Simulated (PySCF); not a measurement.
# C6H4INO2: the cost of one run

Computed with PySCF 2.14.0 and routines of our own; the level stands in each step. Atoms count from 0.

## Step 1: The starting structure

14 atoms, charge 0, multiplicity 1; geometry from: GFN2-xTB.

## Step 2: Relaxing the molecule at PBE0-D3(BJ)/def2-SVP

Job settings and geometry (Å):

```
{"job": {"xc": "PBE0", "basis": "def2-SVP", "d3": "d3bj", "grid": 1, "maxiter": 30, "shake": 0.01, "kind": "geom"}, "charge": 0, "multiplicity": 1}
O      3.016470     0.800330    -0.237430
N      2.334140    -0.169790    -0.015620
O      2.772810    -1.265890     0.207030
C      0.932060    -0.020710    -0.018870
C      0.333250     1.213710    -0.282050
C     -1.045280     1.348280    -0.271780
C     -1.833200     0.239630    -0.014990
C     -1.244950    -0.986220     0.232530
I     -2.488560    -2.661690     0.641560
C      0.110580    -1.141570     0.250610
H      0.971380     2.060620    -0.457630
H     -1.491750     2.301770    -0.459960
H     -2.945360     0.352950    -0.022920
H      0.571260    -2.086510     0.441780
```

Started as:

```
$ OMP_NUM_THREADS=1 python heavy_run.py task.json out
```

One launch serves the whole session: the jobs run in the order shown.

**Question.** How long does this first job take on 1 thread of Intel Xeon 6975P-C, shared host, and how much memory does it need?

About 1.7 min, with a peak of 0.74 GiB.
